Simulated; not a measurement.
# BP (NiAs type): the structure under pressure, part 2 of 4

Aim: for BP (NiAs type), follow the structure under pressure.

DFT LDA, scalar-relativistic, plane waves, PAW.

### 3 Cell and atoms relaxed at 100 GPa

It takes the final geometry of step 2.

input.yaml reads:

```yaml
crystal:
  lattice:
    - [2.7745692697, 0.0, 0.0]
    - [-1.3872846349, 2.4028474722, 0.0]
    - [0.0, 0.0, 4.7525705699]
  atoms:
    - { symbol: B, position: [0.0, 0.0, 0.0] }
    - { symbol: B, position: [0.0, 0.0, 0.5] }
    - { symbol: P, position: [0.3333333333, 0.6666666667, 0.25] }
    - { symbol: P, position: [0.6666666667, 0.3333333333, 0.75] }
scf:
  occupations: { method: gaussian, width: 0.1 }
output:
  forces: true
  stress: true
  eigenvalues: true
hamiltonian:
  xc: lda
basis:
  ecutwfc: 560
kpoints:
  mp_grid: { grid: [18, 18, 10] }
relax:
  f_tol: 0.003
  max_steps: 60
  cell: { stress_tol: 0.02, p_target: 100 }
```

On the command line:

```
dft run input.yaml --threads 1 --pin off --max-ram 2867MiB --backend cpu --events-out ev --progress --plain --runs-dir out
```

The program printed:

```text
Engine: dft, x86_64-unknown-linux-gnu
Pseudopotentials: kind: paw
Pseudopotential: B, paw, valence charge 3, recommended cutoff 420 eV (normal), B.paw
Pseudopotential: P, paw, valence charge 5, recommended cutoff 420 eV (normal), P.paw
Functional definition: SPW92
  exchange = slater_x
  correlation = pw_c
Crystal: 4 atoms, lattice volume = 31.685 Å³
Basis set: ecut = 560 eV, 967 PW (Γ)
Bands: 12, of which v1, the nominal top of the filled ones, is band 8 counted from 1 (7 counted from 0)
Symmetry: 24 space group operations
Space group: P63/mmc (ITA 194), of the structure as read, at distance tolerance 3.2e-5 Å
k-points: 222 of 3240
Non-local potential: B, projectors of the file, l = 0: 2, l = 1: 2, l = 2: 1
Non-local potential: P, projectors of the file, l = 0: 2, l = 1: 2, l = 2: 2
PAW form: soft (Blöchl's): semilocal exchange-correlation on the pseudo side does not see the compensation charge
PAW frozen core: B, regenerated for the run's functional, and the local potential with it (the file was generated under x = pbe(κ = 0.804, μ = 0.2195149727645171), c = pbe(β = 0.06672455060314922))
PAW frozen core: P, regenerated for the run's functional, and the local potential with it (the file was generated under x = pbe(κ = 0.804, μ = 0.2195149727645171), c = pbe(β = 0.06672455060314922))
PAW one-centre angular grid: B, 110 points (default); XC on 64 Gauss nodes
PAW one-centre angular grid: P, 110 points (default); XC on 64 Gauss nodes
Initial density: superposition of atomic densities (neutral atoms: chi_scale 0, normalization atom), corrected by the library's trained network
Initial wavefunctions: pseudopotential atomic-orbital guess
Functional: x = slater, c = lda
SCF iter   1: F=—  HF=-1747.418169 eV  |F-HF|=—  |Δ(HF+E_count)|=         —  Δρ=1.35e-2  dr2=4.61e-2  ethr=1.77e-3  ⟨swp⟩=5.2  Hψ=17374  notcnv=0
preconditioner: auto → none  [metal: Δε(μ)=0.017 eV  Ē_g=11.359 eV  σ=0.100 eV  W_gap=0.10  n_scr=2 (ndim 8)  ℏωp=26.4 eV  f_vac=0.000  D(μ)=0.83/eV (n_scr^D=2)  sad-step TF]
SCF iter   2: F=—  HF=-1747.405163 eV  |F-HF|=—  |Δ(HF+E_count)|=   1.30e-2  Δρ=8.03e-3  dr2=1.72e-2  ethr=2.88e-4  ⟨swp⟩=1.0  Hψ=4440  notcnv=0
SCF iter   3: F=—  HF=-1747.397958 eV  |F-HF|=—  |Δ(HF+E_count)|=   7.20e-3  Δρ=5.61e-4  dr2=8.16e-5  ethr=1.08e-4  ⟨swp⟩=2.5  Hψ=4273  notcnv=0
SCF iter   4: F=—  HF=-1747.397927 eV  |F-HF|=—  |Δ(HF+E_count)|=   3.11e-5  Δρ=1.22e-4  dr2=4.08e-6  ethr=5.10e-7  ⟨swp⟩=2.0  Hψ=4285  notcnv=0
SCF iter   5: F=—  HF=-1747.397926 eV  |F-HF|=—  |Δ(HF+E_count)|=   1.35e-6  Δρ=2.69e-5  dr2=2.38e-7  ethr=2.55e-8  ⟨swp⟩=2.4  Hψ=4352  notcnv=0
SCF iter   6: F=-1747.397926 eV  HF=-1747.397926 eV  |F-HF|=4.80e-9  |Δ(HF+E_count)|=   8.94e-8  Δρ=4.22e-6  dr2=6.12e-9  ethr=6.25e-10  ⟨swp⟩=5.6  Hψ=13322  notcnv=0
SCF 1 converged in 6 iterations: F = -1747.397926 eV  dr2 = 6.12e-9
relax step   1: F+E_penalty+E_count = -1747.39792585 eV  Δ(F+E_penalty+E_count) = +0.000e0 eV  max|allowed force component| = 1.665e-16 eV/Å  Δτ_max = 0.0000 Å  P = +60.000 GPa  Ω = 31.685 Å³  (6 SCF iters, dr2 threshold 1.00e-7 eV, accepted)
Crystal: 4 atoms, lattice volume = 29.769 Å³
Basis set: ecut = 560 eV, 895 PW (Γ)
Initial density: handed on by an earlier stage of this run
Initial wavefunctions: those handed on with the density
iter 1 solved again at ethr=2.51e-4 eV; its pass at ethr=3.10e-3 eV (dr2=4.02e-2 eV) is discarded
SCF iter   1: F=—  HF=-1746.547477 eV  |F-HF|=—  |Δ(HF+E_count)|=         —  Δρ=1.10e-2  dr2=4.00e-2  ethr=2.51e-4  ⟨swp⟩=1.0  Hψ=19827  notcnv=0
preconditioner: auto → none  [metal: Δε(μ)=0.003 eV  Ē_g=11.817 eV  σ=0.100 eV  W_gap=0.01  n_scr=2 (ndim 8)  ℏωp=27.2 eV  f_vac=0.000  D(μ)=1.01/eV (n_scr^D=2)]
SCF iter   2: F=—  HF=-1746.533292 eV  |F-HF|=—  |Δ(HF+E_count)|=   1.42e-2  Δρ=3.11e-3  dr2=2.69e-3  ethr=2.50e-4  ⟨swp⟩=2.7  Hψ=4598  notcnv=0
SCF iter   3: F=—  HF=-1746.532156 eV  |F-HF|=—  |Δ(HF+E_count)|=   1.14e-3  Δρ=4.81e-4  dr2=2.64e-5  ethr=1.68e-5  ⟨swp⟩=2.6  Hψ=4402  notcnv=0
SCF iter   4: F=—  HF=-1746.532140 eV  |F-HF|=—  |Δ(HF+E_count)|=   1.54e-5  Δρ=4.09e-5  dr2=2.20e-7  ethr=1.65e-7  ⟨swp⟩=2.2  Hψ=4303  notcnv=0
iter 5 did not close the SCF: its close was put off for the readings that it lacked (scf_convergence_deferred on its scf_iter line)
SCF iter   5: F=-1746.532140 eV  HF=-1746.532140 eV  |F-HF|=6.47e-10  |Δ(HF+E_count)|=   4.30e-8  Δρ=2.88e-6  dr2=1.40e-9  ethr=1.38e-9  ⟨swp⟩=2.1  Hψ=4301  notcnv=0
SCF iter   6: F=-1746.532140 eV  HF=-1746.532140 eV  |F-HF|=1.07e-11  |Δ(HF+E_count)|=  4.03e-10  Δρ=5.53e-7  dr2=3.17e-11  ethr=8.75e-12  ⟨swp⟩=1.1  Hψ=8218  notcnv=0
the search or the solves at the SCF's close seem to have found levels that the self-consistency loop had missed (the run counts 1). By its estimate they hold under 1e-12 electrons; where the run keeps them, the occupations were computed again with them
SCF 2 converged in 6 iterations: F = -1746.532140 eV  dr2 = 3.17e-11
relax step   2: F+E_penalty+E_count = -1746.53214031 eV  Δ(F+E_penalty+E_count) = +8.658e-1 eV  max|allowed force component| = 6.939e-16 eV/Å  Δτ_max = 0.0000 Å  P = +85.987 GPa  Ω = 29.769 Å³  energy of the carried Pulay correction = +2.786e-4 eV  (6 SCF iters, dr2 threshold 4.00e-7 eV, accepted)
Crystal: 4 atoms, lattice volume = 28.824 Å³
Basis set: ecut = 560 eV, 893 PW (Γ)
iter 1 solved again at ethr=7.17e-5 eV; its pass at ethr=3.10e-3 eV (dr2=1.15e-2 eV) is discarded
SCF iter   1: F=—  HF=-1745.985393 eV  |F-HF|=—  |Δ(HF+E_count)|=         —  Δρ=6.06e-3  dr2=1.15e-2  ethr=7.17e-5  ⟨swp⟩=1.0  Hψ=19357  notcnv=0
preconditioner: auto → none  [metal: Δε(μ)=0.037 eV  Ē_g=12.061 eV  σ=0.100 eV  W_gap=0.20  n_scr=2 (ndim 8)  ℏωp=27.7 eV  f_vac=0.000  D(μ)=1.10/eV (n_scr^D=2)]
SCF iter   2: F=—  HF=-1745.981297 eV  |F-HF|=—  |Δ(HF+E_count)|=   4.10e-3  Δρ=1.71e-3  dr2=7.70e-4  ethr=7.16e-5  ⟨swp⟩=2.5  Hψ=4471  notcnv=0
SCF iter   3: F=—  HF=-1745.980968 eV  |F-HF|=—  |Δ(HF+E_count)|=   3.29e-4  Δρ=2.66e-4  dr2=7.27e-6  ethr=4.81e-6  ⟨swp⟩=2.6  Hψ=4378  notcnv=0
SCF iter   4: F=—  HF=-1745.980964 eV  |F-HF|=—  |Δ(HF+E_count)|=   4.10e-6  Δρ=2.11e-5  dr2=5.74e-8  ethr=4.54e-8  ⟨swp⟩=2.2  Hψ=4219  notcnv=0
iter 5 did not close the SCF: its close was put off for the readings that it lacked (scf_convergence_deferred on its scf_iter line)
SCF iter   5: F=-1745.980964 eV  HF=-1745.980964 eV  |F-HF|=1.67e-10  |Δ(HF+E_count)|=   1.01e-8  Δρ=1.66e-6  dr2=3.96e-10  ethr=3.59e-10  ⟨swp⟩=2.2  Hψ=4257  notcnv=0
SCF iter   6: F=-1745.980964 eV  HF=-1745.980964 eV  |F-HF|=2.73e-12  |Δ(HF+E_count)|=  1.04e-10  Δρ=3.12e-7  dr2=9.89e-12  ethr=2.47e-12  ⟨swp⟩=1.0  Hψ=8135  notcnv=0
SCF 3 converged in 6 iterations: F = -1745.980964 eV  dr2 = 9.89e-12
relax step   3: F+E_penalty+E_count = -1745.98096433 eV  Δ(F+E_penalty+E_count) = +5.512e-1 eV  max|allowed force component| = 2.498e-16 eV/Å  Δτ_max = 0.0000 Å  P = +101.400 GPa  Ω = 28.824 Å³  energy of the carried Pulay correction = +4.226e-4 eV  (6 SCF iters, dr2 threshold 4.00e-7 eV, accepted)
Crystal: 4 atoms, lattice volume = 28.900 Å³
iter 1 solved again at ethr=6.41e-7 eV; its pass at ethr=3.10e-3 eV (dr2=1.03e-4 eV) is discarded
SCF iter   1: F=—  HF=-1746.028993 eV  |F-HF|=—  |Δ(HF+E_count)|=         —  Δρ=5.80e-4  dr2=1.04e-4  ethr=6.41e-7  ⟨swp⟩=1.1  Hψ=16854  notcnv=0
preconditioner: auto → none  [metal: Δε(μ)=0.022 eV  Ē_g=12.041 eV  σ=0.100 eV  W_gap=0.13  n_scr=2 (ndim 8)  ℏωp=27.6 eV  f_vac=0.000  D(μ)=1.06/eV (n_scr^D=2)]
SCF iter   2: F=—  HF=-1746.028956 eV  |F-HF|=—  |Δ(HF+E_count)|=   3.67e-5  Δρ=1.74e-4  dr2=7.81e-6  ethr=6.41e-7  ⟨swp⟩=2.4  Hψ=4431  notcnv=0
iter 3 did not close the SCF: its close was put off for the readings that it lacked (scf_convergence_deferred on its scf_iter line)
SCF iter   3: F=-1746.028953 eV  HF=-1746.028953 eV  |F-HF|=4.33e-8  |Δ(HF+E_count)|=   3.19e-6  Δρ=2.59e-5  dr2=7.59e-8  ethr=4.88e-8  ⟨swp⟩=2.7  Hψ=4460  notcnv=0
iter 4 did not close the SCF: its close was put off for the readings that it lacked (scf_convergence_deferred on its scf_iter line)
SCF iter   4: F=-1746.028953 eV  HF=-1746.028953 eV  |F-HF|=1.21e-10  |Δ(HF+E_count)|=   3.78e-8  Δρ=2.02e-6  dr2=4.61e-10  ethr=4.74e-10  ⟨swp⟩=2.0  Hψ=4247  notcnv=0
iter 5 did not close the SCF: its close was put off for the readings that it lacked (scf_convergence_deferred on its scf_iter line)
SCF iter   5: F=-1746.028953 eV  HF=-1746.028953 eV  |F-HF|=2.05e-12  |Δ(HF+E_count)|=  1.04e-10  Δρ=1.58e-7  dr2=4.92e-12  ethr=2.88e-12  ⟨swp⟩=2.1  Hψ=3928  notcnv=0
SCF iter   6: F=-1746.028953 eV  HF=-1746.028953 eV  |F-HF|=2.27e-13  |Δ(HF+E_count)|=  1.14e-12  Δρ=2.38e-8  dr2=7.05e-14  ethr=1.00e-12  ⟨swp⟩=1.0  Hψ=6216  notcnv=0
SCF 4 converged in 6 iterations: F = -1746.028953 eV  dr2 = 7.05e-14
relax step   4: F+E_penalty+E_count = -1746.02895321 eV  Δ(F+E_penalty+E_count) = -4.799e-2 eV  max|allowed force component| = 5.736e-16 eV/Å  Δτ_max = 0.0000 Å  P = +100.049 GPa  Ω = 28.900 Å³  energy of the carried Pulay correction = +4.109e-4 eV  (6 SCF iters, dr2 threshold 4.00e-7 eV, accepted)
Crystal: 4 atoms, lattice volume = 28.892 Å³
Basis set: ecut = 560 eV, 871 PW (Γ)
iter 1 solved again at ethr=4.56e-7 eV; its pass at ethr=3.10e-3 eV (dr2=7.30e-5 eV) is discarded
SCF iter   1: F=—  HF=-1746.024189 eV  |F-HF|=—  |Δ(HF+E_count)|=         —  Δρ=6.85e-4  dr2=6.86e-5  ethr=4.56e-7  ⟨swp⟩=2.1  Hψ=18909  notcnv=0
preconditioner: auto → none  [metal: Δε(μ)=0.016 eV  Ē_g=12.036 eV  σ=0.100 eV  W_gap=0.09  n_scr=2 (ndim 8)  ℏωp=27.6 eV  f_vac=0.000  D(μ)=1.20/eV (n_scr^D=10)]
SCF iter   2: F=—  HF=-1746.024175 eV  |F-HF|=—  |Δ(HF+E_count)|=   1.44e-5  Δρ=3.16e-4  dr2=1.24e-5  ethr=4.29e-7  ⟨swp⟩=1.0  Hψ=2664  notcnv=0
iter 3 did not close the SCF: its close was put off for the readings that it lacked (scf_convergence_deferred on its scf_iter line)
SCF iter   3: F=-1746.024172 eV  HF=-1746.024172 eV  |F-HF|=3.20e-9  |Δ(HF+E_count)|=   2.49e-6  Δρ=2.55e-5  dr2=6.26e-8  ethr=7.76e-8  ⟨swp⟩=1.0  Hψ=2664  notcnv=0
iter 4 did not close the SCF: its close was put off for the readings that it lacked (scf_convergence_deferred on its scf_iter line)
SCF iter   4: F=-1746.024172 eV  HF=-1746.024172 eV  |F-HF|=5.30e-10  |Δ(HF+E_count)|=   1.10e-8  Δρ=2.31e-6  dr2=1.01e-9  ethr=3.91e-10  ⟨swp⟩=2.7  Hψ=4460  notcnv=0
iter 5 did not close the SCF: its close was put off for the readings that it lacked (scf_convergence_deferred on its scf_iter line)
SCF iter   5: F=-1746.024172 eV  HF=-1746.024172 eV  |F-HF|=3.18e-12  |Δ(HF+E_count)|=  2.28e-10  Δρ=6.53e-7  dr2=3.88e-11  ethr=6.30e-12  ⟨swp⟩=2.7  Hψ=4553  notcnv=0
SCF iter   6: F=-1746.024172 eV  HF=-1746.024172 eV  |F-HF|=4.55e-13  |Δ(HF+E_count)|=  4.55e-12  Δρ=3.71e-8  dr2=3.93e-13  ethr=1.00e-12  ⟨swp⟩=1.0  Hψ=6315  notcnv=0
SCF 5 converged in 6 iterations: F = -1746.024172 eV  dr2 = 3.93e-13
relax step   5: F+E_penalty+E_count = -1746.02417243 eV  Δ(F+E_penalty+E_count) = +4.781e-3 eV  max|allowed force component| = 4.996e-16 eV/Å  Δτ_max = 0.0000 Å  P = +99.967 GPa  Ω = 28.892 Å³  energy of the carried Pulay correction = +4.128e-4 eV  (6 SCF iters, dr2 threshold 4.00e-7 eV, accepted)
Crystal: 4 atoms, lattice volume = 28.889 Å³
iter 1 solved again at ethr=8.62e-10 eV; its pass at ethr=3.10e-3 eV (dr2=1.38e-7 eV) is discarded
SCF iter   1: F=—  HF=-1746.022616 eV  |F-HF|=—  |Δ(HF+E_count)|=         —  Δρ=3.08e-5  dr2=1.33e-7  ethr=8.62e-10  ⟨swp⟩=2.1  Hψ=18771  notcnv=0
preconditioner: auto → none  [metal: Δε(μ)=0.017 eV  Ē_g=12.037 eV  σ=0.100 eV  W_gap=0.10  n_scr=2 (ndim 8)  ℏωp=27.6 eV  f_vac=0.000  D(μ)=1.21/eV (n_scr^D=10)]
SCF iter   2: F=—  HF=-1746.022616 eV  |F-HF|=—  |Δ(HF+E_count)|=   2.76e-8  Δρ=1.40e-5  dr2=2.23e-8  ethr=8.33e-10  ⟨swp⟩=1.6  Hψ=3166  notcnv=0
iter 3 did not close the SCF: its close was put off for the readings that it lacked (scf_convergence_deferred on its scf_iter line)
SCF iter   3: F=-1746.022616 eV  HF=-1746.022616 eV  |F-HF|=2.30e-11  |Δ(HF+E_count)|=   3.48e-9  Δρ=1.55e-6  dr2=2.31e-10  ethr=1.39e-10  ⟨swp⟩=1.1  Hψ=2836  notcnv=0
iter 4 did not close the SCF: its close was put off for the readings that it lacked (scf_convergence_deferred on its scf_iter line)
SCF iter   4: F=-1746.022616 eV  HF=-1746.022616 eV  |F-HF|=9.09e-13  |Δ(HF+E_count)|=  1.32e-11  Δρ=9.90e-8  dr2=1.01e-12  ethr=1.44e-12  ⟨swp⟩=2.1  Hψ=4129  notcnv=0
iter 5 did not close the SCF: its close was put off for the readings that it lacked (scf_convergence_deferred on its scf_iter line)
SCF iter   5: F=-1746.022616 eV  HF=-1746.022616 eV  |F-HF|=2.27e-13  |Δ(HF+E_count)|=  2.27e-13  Δρ=1.21e-8  dr2=1.41e-14  ethr=1.00e-12  ⟨swp⟩=1.0  Hψ=2664  notcnv=0
iter 6 did not close the SCF: its close was put off for the readings that it lacked (scf_convergence_deferred on its scf_iter line)
SCF iter   6: F=-1746.022616 eV  HF=-1746.022616 eV  |F-HF|=6.82e-13  |Δ(HF+E_count)|=    0.00e0  Δρ=1.05e-9  dr2=1.91e-16  ethr=1.00e-12  ⟨swp⟩=1.0  Hψ=2664  notcnv=0
SCF iter   7: F=-1746.022616 eV  HF=-1746.022616 eV  |F-HF|=0.00e0  |Δ(HF+E_count)|=  2.27e-13  Δρ=1.80e-10  dr2=7.42e-18  ethr=1.00e-12  ⟨swp⟩=1.0  Hψ=6216  notcnv=0
SCF 6 converged in 7 iterations: F = -1746.022616 eV  dr2 = 7.42e-18
relax step   6: F+E_penalty+E_count = -1746.02261560 eV  Δ(F+E_penalty+E_count) = +1.557e-3 eV  max|allowed force component| = 2.035e-16 eV/Å  Δτ_max = 0.0000 Å  P = +99.999 GPa  Ω = 28.889 Å³  energy of the carried Pulay correction = +4.132e-4 eV  (7 SCF iters, dr2 threshold 4.58e-9 eV, accepted)
Initial wavefunctions: pseudopotential atomic-orbital guess (no wavefunctions were taken with the density)
iter 1 solved again at ethr=1.27e-7 eV; its pass at ethr=3.10e-3 eV (dr2=2.04e-5 eV) is discarded
SCF iter   1: F=—  HF=-1746.022169 eV  |F-HF|=—  |Δ(HF+E_count)|=         —  Δρ=7.57e-5  dr2=1.18e-7  ethr=1.27e-7  ⟨swp⟩=3.0  Hψ=25719  notcnv=0
SCF iter   2: F=—  HF=-1746.022168 eV  |F-HF|=—  |Δ(HF+E_count)|=   8.92e-7  Δρ=3.82e-5  dr2=2.97e-8  ethr=7.35e-10  ⟨swp⟩=1.4  Hψ=2937  notcnv=0
SCF iter   3: F=—  HF=-1746.022168 eV  |F-HF|=—  |Δ(HF+E_count)|=   9.91e-8  Δρ=3.60e-7  dr2=3.16e-11  ethr=1.86e-10  ⟨swp⟩=1.4  Hψ=3235  notcnv=0
iter 4 did not close the SCF: its close was put off for the readings that it lacked (scf_convergence_deferred on its scf_iter line)
SCF iter   4: F=-1746.022168 eV  HF=-1746.022168 eV  |F-HF|=2.27e-13  |Δ(HF+E_count)|=  9.09e-13  Δρ=7.63e-8  dr2=7.02e-13  ethr=1.00e-12  ⟨swp⟩=2.0  Hψ=3893  notcnv=0
iter 5 did not close the SCF: its close was put off for the readings that it lacked (scf_convergence_deferred on its scf_iter line)
SCF iter   5: F=-1746.022168 eV  HF=-1746.022168 eV  |F-HF|=2.27e-13  |Δ(HF+E_count)|=  2.27e-13  Δρ=8.87e-9  dr2=9.86e-15  ethr=1.00e-12  ⟨swp⟩=1.0  Hψ=2664  notcnv=0
iter 6 did not close the SCF: its close was put off for the readings that it lacked (scf_convergence_deferred on its scf_iter line)
SCF iter   6: F=-1746.022168 eV  HF=-1746.022168 eV  |F-HF|=4.55e-13  |Δ(HF+E_count)|=  4.55e-13  Δρ=1.71e-9  dr2=4.16e-16  ethr=1.00e-12  ⟨swp⟩=1.0  Hψ=2664  notcnv=0
iter 7 did not close the SCF: its close was put off for the readings that it lacked (scf_convergence_deferred on its scf_iter line)
SCF iter   7: F=-1746.022168 eV  HF=-1746.022168 eV  |F-HF|=9.09e-13  |Δ(HF+E_count)|=  9.09e-13  Δρ=5.62e-10  dr2=4.59e-17  ethr=1.00e-12  ⟨swp⟩=1.0  Hψ=2664  notcnv=0
SCF iter   8: F=-1746.022168 eV  HF=-1746.022168 eV  |F-HF|=1.36e-12  |Δ(HF+E_count)|=  1.59e-12  Δρ=1.83e-10  dr2=6.47e-18  ethr=1.00e-12  ⟨swp⟩=1.6  Hψ=6606  notcnv=0
SCF 7 converged in 8 iterations: F = -1746.022168 eV  dr2 = 6.47e-18
relax step   7: F+E_penalty+E_count = -1746.02216808 eV  Δ(F+E_penalty+E_count) = +4.475e-4 eV  max|allowed force component| = 6.476e-17 eV/Å  Δτ_max = 0.0000 Å  P = +100.004 GPa  Ω = 28.889 Å³  stress off target by 1.92e-2 GPa  SCF on the basis re-selected at this cell (its energy is not comparable with the rows above)  (8 SCF iters)
basis re-selected at this cell: Δ(F+E_penalty+E_count) = +4.475e-4 eV, ΔP = +0.005 GPa vs the last step (what re-selecting the basis moved, of the pressure what is left beyond the Pulay correction that the steps carried, after the strain that the cell walked since its last selection, with what the two solves' SCF thresholds leave and, on support functions, any second-order correction that the steps lacked; it is no measure of the basis error at this ecutwfc). This SCF's stress stands 1.92e-2 GPa from its target on what of the cell is left free (relax.cell.stress_tol is 2.00e-2 GPa) and its largest allowed force component is 6.48e-17 eV/Å (relax.f_tol is 3.00e-3 eV/Å): within both
SCF converged after 8 iterations
Free energy (F): -1746.022168 eV
Harris-Foulkes:  -1746.022168 eV  (|F-HF|=1.36e-12)
Internal energy: -1746.016124 eV  (E = F + TS)
E sigma→0 (E₀):  -1746.019146 eV
Entropy (-TS):   -0.006044 eV (-1.511 meV/atom)
Fermi energy:    17.568427 eV
--- Per-component energies (eV) ---
  E_band       = 148.496060
  E_kinetic    = 281.682771
  E_local      = -3.871957  (includes V_loc(G=0)·N_el)
  E_nonlocal   = 98.809218
  E_hartree    = 7.096773
  E_xc         = -202.244961
  E_vxc        = -218.419060  (∫ρ·V_xc dr)
  E_paw        = -1226.575575  (= ΣΔE_a)
  E_vpaw       = -23.898454  (= ΣTr[D̂ρ^β])
  E_aug_tail   = -0.000003  (compensation charges beyond the density's cutoff)
  E_ewald      = -701.238761
  E_core_change = 0.326372  (= ΣΔE_core)
  E_smearing   = -0.006044  (= −TS)
  E_closure    = -0.000000  (closes the sum)
  Σ components = -1746.022168   (vs F -1746.022168, Δ=0.00e0)
--- Forces (eV/Å), atoms counted from 1 ---
  atom   1  B     -0.00000000    -0.00000000    -0.00000000
  atom   2  B     -0.00000000     0.00000000     0.00000000
  atom   3  P      0.00000000     0.00000000     0.00000000
  atom   4  P     -0.00000000     0.00000000     0.00000000
  max |Σ_I F_I| component: 3.70e-17 eV/Å
--- Stress (GPa, compression-positive) ---
       99.996228      -0.000000       0.000000
       -0.000000      99.996228       0.000000
        0.000000       0.000000     100.019185
  P = ⅓ Tr σ = 100.0039 GPa (1000.039 kbar)
--- Band table (eV; the first three rows and the last of 222) ---
  k-point 0: bands = ["-3.2227", "1.7627", "3.8137", "16.7139", "16.7139", "16.9378", "20.4618", "20.4618", "21.1946", "21.1946", "23.2636", "25.6906"]
  k-point 1: bands = ["-3.1634", "1.2858", "4.3996", "16.3392", "16.7705", "16.7705", "20.2767", "20.2767", "21.2564", "21.2564", "23.8249", "25.3539"]
  k-point 2: bands = ["-2.9856", "0.4511", "5.5603", "14.9724", "16.9393", "16.9393", "19.8142", "19.8142", "21.4328", "21.4328", "24.6588", "24.6588"]
  k-point 221: bands = ["5.6988", "5.6988", "6.1271", "6.1271", "7.0252", "7.0252", "17.1348", "17.1348", "17.5954", "17.5954", "20.2868", "20.2868"]
--- Relaxed structure (6 steps of the walk, 6 accepted, 1 SCFs on fresh bases) ---
  F+E_penalty+E_count = -1746.02216808 eV   max|allowed force component| = 6.476e-17 eV/Å   (the final SCF, on the basis selected at the relaxed cell)
  cell:  # Å, volume = 28.8894 Å³
    - [2.6727615147719566, 2.780830627238089e-11, -3.6588508778607337e-34]
    - [-1.3363807574100608, 2.314679370035987, 8.544538054629515e-35]
    - [-6.267260000074949e-34, -1.9283876923307534e-34, 4.6696795184870075]
  atoms:
    - { symbol: B, position: [1.7895933707184078e-34, -1.2544620562323067e-34, 5.403195080952467e-35] }
    - { symbol: B, position: [2.863135073214278e-34, -1.7971577877174336e-34, 0.49999999999999994] }
    - { symbol: P, position: [0.33333333333333326, 0.6666666666666667, 0.24999999999999997] }
    - { symbol: P, position: [0.6666666666666666, 0.3333333333333333, 0.75] }
```

Run time: 79 s. Hardware: 1 thread of Intel Xeon at 2.30GHz, shared host; peak memory 0.48 GiB.

Step by step:

| step | E - E(step 1) (eV/cell) | largest force component (eV/Å) | pressure (GPa) | volume (Å³) |
| --- | --- | --- | --- | --- |
| 1 | 0.0000 | 0.0000 | 60.00 | 31.68 |
| 2 | 0.8658 | 0.0000 | 85.99 | 29.77 |
| 3 | 1.4170 | 0.0000 | 101.40 | 28.82 |
| 4 | 1.3690 | 0.0000 | 100.05 | 28.90 |
| 5 | 1.3738 | 0.0000 | 99.97 | 28.89 |
| 6 | 1.3753 | 0.0000 | 100.00 | 28.89 |
| 7 | 1.3758 | 0.0000 | 100.00 | 28.89 |

Step 1 is the start. Step 7 repeats the geometry before it on a plane-wave basis chosen anew for that cell, so its energy need not be comparable with the rows above.

«Before» is this run's own start.

|  | before | after | change |
| --- | --- | --- | --- |
| a (Å) | 2.775 | 2.673 | -3.7 % |
| b (Å) | 2.775 | 2.673 | -3.7 % |
| c (Å) | 4.753 | 4.670 | -1.7 % |
| volume (Å³/atom) | 7.92 | 7.22 | -8.8 % |
| shortest distance (Å) | 1.994 | 1.935 | -3.0 % |
| space group (0.01 Å) | P6_3/mmc | P6_3/mmc | same |

Forces and stress were held to the start's 24 operations: a distortion of lower symmetry was not tested.

(Part 2 of 4 ends here.)
